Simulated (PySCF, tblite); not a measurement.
# C₄H₉AlClF: geometry, infrared bands and NMR shifts

Aim: predict the infrared bands and NMR shifts of C₄H₉AlClF (`C[C](C)(C)[Al]([F])[Cl]`).

The runs use tblite 0.8.0 and PySCF 2.14.0, with density-fitted response routines of our own; the level of theory stands in each step. All values are computed, except where a source is named. Atoms count from 0, in the outputs and in this text.

## 1. The molecule as given

16 atoms, charge 0, multiplicity 1; geometry from: force field or distance geometry start.

Bonds of the start (Å): C0–C1 1.54, C1–C2 1.52, C1–C3 1.54, C1–Al4 2.03, Al4–F5 1.80, Al4–Cl6 2.21, C0–H7 1.11, C0–H8 1.11, C0–H9 1.12, C2–H10 1.11, C2–H11 1.11, C2–H12 1.12, C3–H13 1.11, C3–H14 1.11, C3–H15 1.10.

## 2. Relaxing the molecule with GFN2-xTB

What the job is given:

```
{"job": {"kind": "relax", "xc": "GFN2-xTB", "basis": "xTB"}, "charge": 0, "multiplicity": 1}
C     -0.452000    -1.292600     0.714100
C     -0.061300    -0.001800    -0.036900
C     -1.239900     0.956800    -0.088000
C      0.417000    -0.342200    -1.456500
Al     1.460000     0.880400     0.982700
F      1.257300     2.550900     1.617500
Cl     3.362800    -0.200300     1.271700
H      0.402600    -1.990300     0.779600
H     -1.288900    -1.802900     0.186100
H     -0.801200    -1.057400     1.752800
H     -0.970100     1.895500    -0.620500
H     -1.600300     1.220500     0.932800
H     -2.102900     0.496800    -0.628000
H     -0.393400    -0.841200    -2.024800
H      1.282800    -1.034300    -1.413400
H      0.719700     0.571000    -1.980800
```

Launch:

```
OMP_NUM_THREADS=1 python probes_run.py task.json out
```

This one command runs all jobs of the session in turn.

The program printed:

```text
step      E/eV     max force
  0    -643.15599    2.219
  1    -643.36849    1.700
  2    -643.54528    1.126
  3    -643.57314    0.519
  4    -643.59031    0.412
  5    -643.59771    0.368
  6    -643.60694    0.264
  7    -643.61061    0.235
  8    -643.61245    0.080
  9    -643.61294    0.065
 10    -643.61339    0.065
 11    -643.61386    0.090
 12    -643.61454    0.081
 13    -643.61535    0.073
 14    -643.61623    0.079
 15    -643.61706    0.069
 16    -643.61779    0.060
 17    -643.61837    0.055
 18    -643.61881    0.041
 19    -643.61911    0.037
 20    -643.61930    0.036
 21    -643.61947    0.036
 22    -643.61969    0.035
 23    -643.62000    0.062
 24    -643.62035    0.066
 25    -643.62060    0.038
 26    -643.62076    0.032
 27    -643.62091    0.032
 28    -643.62116    0.062
 29    -643.62148    0.071
 30    -643.62170    0.046
 31    -643.62179    0.032
 32    -643.62183    0.026
 33    -643.62189    0.033
 34    -643.62201    0.049
 35    -643.62215    0.049
 36    -643.62226    0.026
 37    -643.62230    0.014
 38    -643.62232    0.011
 39    -643.62234    0.013
 40    -643.62235    0.008
```

Step by step: (not every step is listed)

| step | energy from step 0 (eV) | largest force (eV/Å) |
| --- | --- | --- |
| 0 | 0.0000 | 2.2193 |
| 1 | -0.2125 | 1.6998 |
| 2 | -0.3893 | 1.1260 |
| 3 | -0.4171 | 0.5189 |
| 4 | -0.4343 | 0.4117 |
| 5 | -0.4417 | 0.3677 |
| 6 | -0.4510 | 0.2641 |
| 7 | -0.4546 | 0.2346 |
| 8 | -0.4565 | 0.0801 |
| 10 | -0.4574 | 0.0645 |
| 12 | -0.4586 | 0.0814 |
| 14 | -0.4602 | 0.0785 |
| 16 | -0.4618 | 0.0604 |
| 18 | -0.4628 | 0.0409 |
| 20 | -0.4633 | 0.0356 |
| 22 | -0.4637 | 0.0350 |
| 24 | -0.4644 | 0.0658 |
| 26 | -0.4648 | 0.0318 |
| 28 | -0.4652 | 0.0621 |
| 30 | -0.4657 | 0.0457 |
| 32 | -0.4658 | 0.0260 |
| 34 | -0.4660 | 0.0487 |
| 35 | -0.4662 | 0.0489 |
| 36 | -0.4663 | 0.0265 |
| 37 | -0.4663 | 0.0144 |
| 38 | -0.4663 | 0.0107 |
| 39 | -0.4664 | 0.0127 |
| 40 | -0.4664 | 0.0079 |

Close pairs (by a distance rule), those that changed most:

| bond | before (Å) | after (Å) | change (Å) |
| --- | --- | --- | --- |
| Al4–Cl6 | 2.207 | 2.031 | -0.176 |
| Al4–F5 | 1.799 | 1.657 | -0.141 |
| C0–H9 | 1.121 | 1.089 | -0.032 |
| C2–H12 | 1.117 | 1.091 | -0.026 |
| C2–H11 | 1.114 | 1.090 | -0.025 |
| C2–H10 | 1.112 | 1.090 | -0.023 |
| C0–H8 | 1.113 | 1.091 | -0.022 |
| C3–H14 | 1.109 | 1.090 | -0.020 |

The end geometry stands in the next job.

## 3. Harmonic vibrations with GFN2-xTB

What the job is given:

```
{"job": {"kind": "ir", "xc": "GFN2-xTB", "basis": "xTB"}, "charge": 0, "multiplicity": 1}
C     -0.468774    -1.297818     0.689651
C     -0.037495    -0.006503    -0.018706
C     -1.209278     0.977425    -0.064104
C      0.396011    -0.366209    -1.446297
Al     1.499858     0.872794     0.986967
F      1.249228     2.408922     1.555649
Cl     3.296102    -0.012286     1.329107
H      0.374273    -1.980508     0.793328
H     -1.246585    -1.802810     0.114572
H     -0.860576    -1.084338     1.683338
H     -0.919427     1.897496    -0.570734
H     -1.531488     1.238555     0.943472
H     -2.056386     0.541970    -0.596106
H     -0.405723    -0.896086    -1.963117
H      1.274373    -1.011031    -1.431469
H      0.638290     0.529370    -2.016963
```

The program printed:

```text
mode    cm-1     km/mol
  1       4.4      0.42
  2      71.1      0.30
  3      96.5      0.79
  4     139.6     16.27
  5     205.2      2.01
  6     209.4     15.72
  7     240.5     23.43
  8     248.1      0.07
  9     271.7      2.38
 10     295.2      2.60
 11     372.0      4.27
 12     372.9      3.07
 13     489.2     25.06
 14     607.1    113.17
 15     772.2    146.05
 16     849.9      7.98
 17     953.9      0.01
 18     957.9      1.87
 19     962.3      0.92
 20    1020.7      1.85
 21    1021.9      3.69
 22    1188.7     45.01
 23    1201.2      3.39
 24    1214.0      4.32
 25    1399.3      3.44
 26    1399.6      4.79
 27    1420.9      0.42
 28    1480.1      0.92
 29    1483.7      0.98
 30    1485.5      0.17
 31    1493.5      2.02
 32    1499.8      3.97
 33    1502.7      6.19
 34    2980.9      0.78
 35    2981.8      5.21
 36    2988.3    148.80
 37    2997.8      0.54
 38    3002.4     15.48
 39    3003.6     53.86
 40    3008.8     15.74
 41    3009.5     39.19
 42    3011.7     19.17
```

The strongest bands and the atoms that carry them (share of the mass-weighted mode):

| cm⁻¹ | km/mol | atoms |
| --- | --- | --- |
| 240 | 23.4 | Al4 61 % |
| 489 | 25.1 | C1 23 %, Cl6 19 % |
| 607 | 113.2 | Al4 51 %, Cl6 17 % |
| 772 | 146.1 | F5 50 %, Al4 48 % |
| 1189 | 45.0 | C1 37 % |
| 2988 | 148.8 | H12 48 %, H13 22 %, H8 21 % |
| 3004 | 53.9 | H14 32 %, H7 28 %, H9 13 %, H15 13 % |
| 3010 | 39.2 | H15 43 %, H9 27 % |

## 4. Nuclear shieldings: PBE0/pcSseg-1

Same as in step 3 but for these lines:

```diff
@@ -1,2 +1,2 @@
-{"job": {"kind": "ir", "xc": "GFN2-xTB", "basis": "xTB"}, "charge": 0, "multiplicity": 1}
+{"job": {"kind": "nmr", "xc": "PBE0", "basis": "pcSseg-1"}, "charge": 0, "multiplicity": 1}
 C     -0.468774    -1.297818     0.689651
```

Level: GIAO PBE0/pcSseg-1 NMR shielding, non-relativistic, gas phase.

The program printed:

```text
coarse grid: 14264 points
cycle   1  E = -959.6985967702  dE =  4.230e-01  |g| = 7.287e-01  |ddm| = 3.434e+00
cycle   2  E = -959.5913320227  dE =  1.073e-01  |g| = 1.117e+00  |ddm| = 1.284e+00
cycle   3  E = -959.8055411578  dE = -2.142e-01  |g| = 1.096e-01  |ddm| = 7.473e-01
cycle   4  E = -959.8079344109  dE = -2.393e-03  |g| = 3.151e-02  |ddm| = 1.075e-01
cycle   5  E = -959.8081083852  dE = -1.740e-04  |g| = 9.556e-03  |ddm| = 2.997e-02
cycle   6  E = -959.8081294877  dE = -2.110e-05  |g| = 3.148e-03  |ddm| = 1.226e-02
cycle   7  E = -959.8081316615  dE = -2.174e-06  |g| = 6.531e-04  |ddm| = 3.097e-03
final grid: 128424 points
cycle   8  E = -959.8557084670  dE = -4.889e-05  |g| = 8.719e-03  |ddm| = 3.040e-02
cycle   9  E = -959.8556974658  dE =  1.100e-05  |g| = 1.070e-02  |ddm| = 1.701e-02
cycle  10  E = -959.8557273070  dE = -2.984e-05  |g| = 1.158e-03  |ddm| = 1.010e-02
cycle  11  E = -959.8557275662  dE = -2.593e-07  |g| = 3.209e-04  |ddm| = 1.165e-03
cycle  12  E = -959.8557275872  dE = -2.093e-08  |g| = 6.353e-05  |ddm| = 2.467e-04
cycle  13  E = -959.8557275877  dE = -5.471e-10  |g| = 2.991e-05  |ddm| = 6.855e-05
converged SCF energy = -959.8557275877

GIAO shielding tensors (ppm)
atom      isotropic    diamagn.    paramagn.     s11        s22        s33       span
  0 C      156.502     247.652     -91.150    139.181    145.001    185.324     46.143
  1 C      155.233     246.919     -91.686    147.713    148.252    169.734     22.021
  2 C      155.297     247.648     -92.351    141.090    141.964    182.837     41.747
  3 C      156.510     247.647     -91.137    139.198    144.988    185.342     46.144
  4 Al     420.291     795.673    -375.382    365.104    391.305    504.464    139.360
  5 F      314.617     470.057    -155.440    214.700    326.436    402.714    188.014
  6 Cl     957.312    1149.717    -192.405    832.516    947.518   1091.903    259.387
  7 H       30.202      31.038      -0.836     25.562     29.273     35.771     10.209
  8 H       30.938      30.857       0.081     27.735     28.376     36.705      8.969
  9 H       30.475      30.949      -0.474     26.454     28.090     36.880     10.426
 10 H       30.267      30.869      -0.602     26.157     28.293     36.350     10.193
 11 H       30.265      30.868      -0.603     26.149     28.297     36.348     10.199
 12 H       30.872      30.875      -0.002     27.540     28.317     36.760      9.220
 13 H       30.939      30.857       0.082     27.738     28.375     36.706      8.969
 14 H       30.204      31.037      -0.833     25.566     29.270     35.775     10.209
 15 H       30.477      30.949      -0.473     26.453     28.094     36.883     10.431
```

It took 29 s on 1 thread of Arm Neoverse V1, shared host; peak memory 0.82 GiB.

The references, computed at this level on geometries of the same kind, shield at (ppm): 1H TMS 31.72, 13C TMS 186.9, 19F CFCl3 170.9, 27Al AlH4- 490.0, 35Cl HCl 950. Their shielding less the atom's gives the shift. The references are single molecules in the gas phase, so shifts against H2O, NH3, PH3, H3PO4 or CFCl3 are not on the usual liquid scales and can be off by tens of ppm. Shifts against hydride references such as AlH4− lie on their own scale. Atoms listed in one row are averaged.

| atoms | environment | σ (ppm) | δ (ppm) |
| --- | --- | --- | --- |
| C1 | fully substituted sp3 carbon bonded to Al | 155.2 | 31.7 |
| C0, C2, C3 | methyl carbon | 156.1 | 30.8 |
| H7, H8, H9, H10, H11 and 4 more | hydrogen on a methyl carbon | 30.52 | 1.20 |
| Al4 | aluminium bonded to C, Cl, F | 420.3 | 69.7 |
| F5 | fluorine bonded to Al | 314.6 | -143.7 |
| Cl6 | chlorine bonded to Al | 957 | -8 |

Charges from the same density, by scheme (e):

| atoms | Mulliken | IAO | Hirshfeld | ESP fit |
| --- | --- | --- | --- | --- |
| C0, C2, C3 | -0.17 | -0.41 | -0.12 | -0.46 |
| C1 | -0.80 | -0.26 | -0.09 | 0.29 |
| Al4 | 1.14 | 1.16 | 0.60 | 0.90 |
| F5 | -0.50 | -0.56 | -0.30 | -0.45 |
| Cl6 | -0.35 | -0.33 | -0.18 | -0.31 |

Mayer bond orders: C0–C1 1.01, C1–C2 0.99, C1–C3 1.01, C1–Al4 0.83, Al4–F5 0.88, Al4–Cl6 1.01.

## 5. Outcome

| quantity | value |
| --- | --- |
| strongest single infrared mode (GFN2-xTB) | 2988 cm⁻¹, 149 km/mol |
| zero-point energy (GFN2-xTB) | 77.1 kcal/mol |
| 13C shifts against TMS (PBE0/pcSseg-1, means over atoms taken as alike) | 31.7, 30.8 ppm |
| 1H shifts against TMS (PBE0/pcSseg-1, means over atoms taken as alike) | 1.20 ppm |
| 27Al shifts against AlH4- (PBE0/pcSseg-1) | 69.7 ppm |
| 19F shifts against CFCl3 (PBE0/pcSseg-1) | -143.7 ppm |
| 35Cl shifts against HCl (PBE0/pcSseg-1) | -8 ppm |

**Reading.** Relaxing lowered the energy by 0.466 eV in 40 steps; the close pair that moved most is Al4–Cl6, from 2.207 to 2.031 Å. No mode is imaginary among the 42: a minimum at this level. The strongest single mode, at 2988 cm⁻¹, has its largest shares on H12, H13 and H8 (the list is cut at 3 atoms). GFN2-xTB is a fitted tight-binding method: band positions and strengths are rough. Its intensities can rank the bands wrongly. At PBE0/pcSseg-1: Shielding is most anisotropic at Cl6 (span 259 ppm, paramagnetic term -192 ppm).
